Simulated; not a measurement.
# BGeH6NO2, SMILES [NH2][GeH]([OH])[BH]O: a geometry optimisation

Program: an electronic-structure code through its Python package.

The script reads `bgeh6no2.xyz`:
```text
11

N    -0.00970    0.93620    1.64220
Ge   -0.81190    0.07560    0.18080
O    -0.95910    1.18820   -1.23200
B     0.42910   -1.48740   -0.30640
O     1.74600   -1.29200   -0.71520
H    -0.65950    1.83240    1.80570
H     0.89700    1.34210    1.31750
H    -2.18520   -0.40680    0.55660
H     0.00600    1.51220   -1.32950
H    -0.08570   -2.59100   -0.23990
H     1.69840   -1.16640   -1.65920
```

Typed at the interpreter:
```pycon
>>> import dft
>>> import numpy as np
>>> BASIS = "def2-SVP"
>>> XC = "pbe0"
>>> molecule = dft.Crystal.molecule_from_extxyz("bgeh6no2.xyz")
>>> setup = molecule.calculation().basis(gaussian=BASIS).functional(XC)
>>> symbols = [site.symbol for site in molecule.cartesian_sites]
>>> start = np.array([site.position_ang for site in molecule.cartesian_sites], dtype=float)
>>> def progress(event):
...     if event["event"] == "relax_step":
...         row = event["data"]
...         print(f"step {row['step']:3d}  E = {row['lagrangian_ev']:.6f} eV  max force {row['allowed_force_max_ev_ang']:.4f} eV/A")
...
>>> summary = setup.relax(force_tolerance=0.02).session().plan().execute(on_event=progress).report
step   1  E = -62850.733827 eV  max force 2.8741 eV/A
step   2  E = -62851.112005 eV  max force 1.2810 eV/A
step   3  E = -62851.252609 eV  max force 1.7038 eV/A
step   4  E = -62851.362894 eV  max force 3.4489 eV/A
step   5  E = -62851.658684 eV  max force 2.8025 eV/A
step   6  E = -62851.946944 eV  max force 0.6208 eV/A
step   7  E = -62851.971600 eV  max force 0.5020 eV/A
step   8  E = -62851.983295 eV  max force 0.2657 eV/A
step   9  E = -62851.999464 eV  max force 0.3112 eV/A
step  10  E = -62852.004764 eV  max force 0.0568 eV/A
step  11  E = -62852.005989 eV  max force 0.0766 eV/A
step  12  E = -62852.006640 eV  max force 0.0414 eV/A
step  13  E = -62852.007704 eV  max force 0.0835 eV/A
step  14  E = -62852.008310 eV  max force 0.1045 eV/A
step  15  E = -62852.009271 eV  max force 0.1534 eV/A
step  16  E = -62852.010079 eV  max force 0.1357 eV/A
step  17  E = -62852.010835 eV  max force 0.0737 eV/A
step  18  E = -62852.011338 eV  max force 0.0718 eV/A
step  19  E = -62852.011742 eV  max force 0.0841 eV/A
step  20  E = -62852.011941 eV  max force 0.0819 eV/A
step  21  E = -62852.012082 eV  max force 0.0684 eV/A
step  22  E = -62852.012174 eV  max force 0.0470 eV/A
step  23  E = -62852.012230 eV  max force 0.0184 eV/A
>>> end = np.array(summary["positions_ang"])
>>> print(f"E = {summary['free_energy_ev']:.6f} eV = {summary['free_energy_ev'] / 27.211386246:.7f} Ha")
E = -62852.012258 eV = -2309.7688479 Ha
>>> print("converged:", summary["converged"], " doubts:", summary["published_state_doubts"] or "none")
converged: True  doubts: none
>>> print("final positions (A) and the move of each atom")
final positions (A) and the move of each atom
>>> for symbol, xyz, old in zip(symbols, end, start):
...     print(f"{symbol:2s} {xyz[0]:10.5f} {xyz[1]:10.5f} {xyz[2]:10.5f}   {np.linalg.norm(xyz - old):7.4f}")
...
N    -0.19176    0.93152    1.78498    0.2314
Ge   -0.76883    0.21512    0.19482    0.1467
O    -0.75714    1.40762   -1.15532    0.3079
B     0.47869   -1.34318   -0.38193    0.1702
O     1.22818   -1.09381   -1.47713    0.9423
H    -0.79041    1.67034    2.14644    0.3994
H     0.76377    1.27921    1.77524    0.4809
H    -2.25430   -0.11723    0.42087    0.3272
H    -0.00540    1.23631   -1.73457    0.4902
H     0.56534   -2.41428    0.18393    0.7967
H     1.79726   -1.82852   -1.73672    0.6739
>>> charges = summary["charge_distribution"]
>>> print("dipole moment", round(4.803205 * float(np.linalg.norm(charges["dipole_moment_e_ang"])), 3), "D")
dipole moment 3.425 D
>>> print("Mulliken:", [(s, round(q, 3)) for s, q in zip(symbols, charges["mulliken_charges_e"])])
Mulliken: [('N', -0.415), ('Ge', 0.567), ('O', -0.468), ('B', -0.062), ('O', -0.118), ('H', 0.131), ('H', 0.125), ('H', -0.099), ('H', 0.184), ('H', -0.044), ('H', 0.199)]
>>> with open("bgeh6no2_opt.xyz", "w") as handle:
...     handle.write(f"{len(symbols)}\nrelaxed BGeH6NO2\n")
...     handle.writelines(f"{s:2s} {x:11.6f} {y:11.6f} {z:11.6f}\n" for s, (x, y, z) in zip(symbols, end))
...
20
```

`bgeh6no2_opt.xyz`, as written:
```text
11
relaxed BGeH6NO2
N    -0.191755    0.931519    1.784982
Ge   -0.768831    0.215123    0.194816
O    -0.757144    1.407620   -1.155320
B     0.478690   -1.343184   -0.381934
O     1.228183   -1.093812   -1.477125
H    -0.790409    1.670336    2.146436
H     0.763774    1.279211    1.775243
H    -2.254300   -0.117229    0.420865
H    -0.005403    1.236315   -1.734571
H     0.565339   -2.414284    0.183929
H     1.797257   -1.828516   -1.736721
```

What to keep in mind:
- The settings weren't tested for convergence.
- The end point is the stationary point reached from this start; no frequency run checks that it is a minimum, and the basis set is modest.
- The whole script took 3.1 min on 1 thread of Arm Neoverse V1, with other jobs on the host, peak memory 0.36 GiB.

(Lines on the test bed's own set-up are left out of the output.)
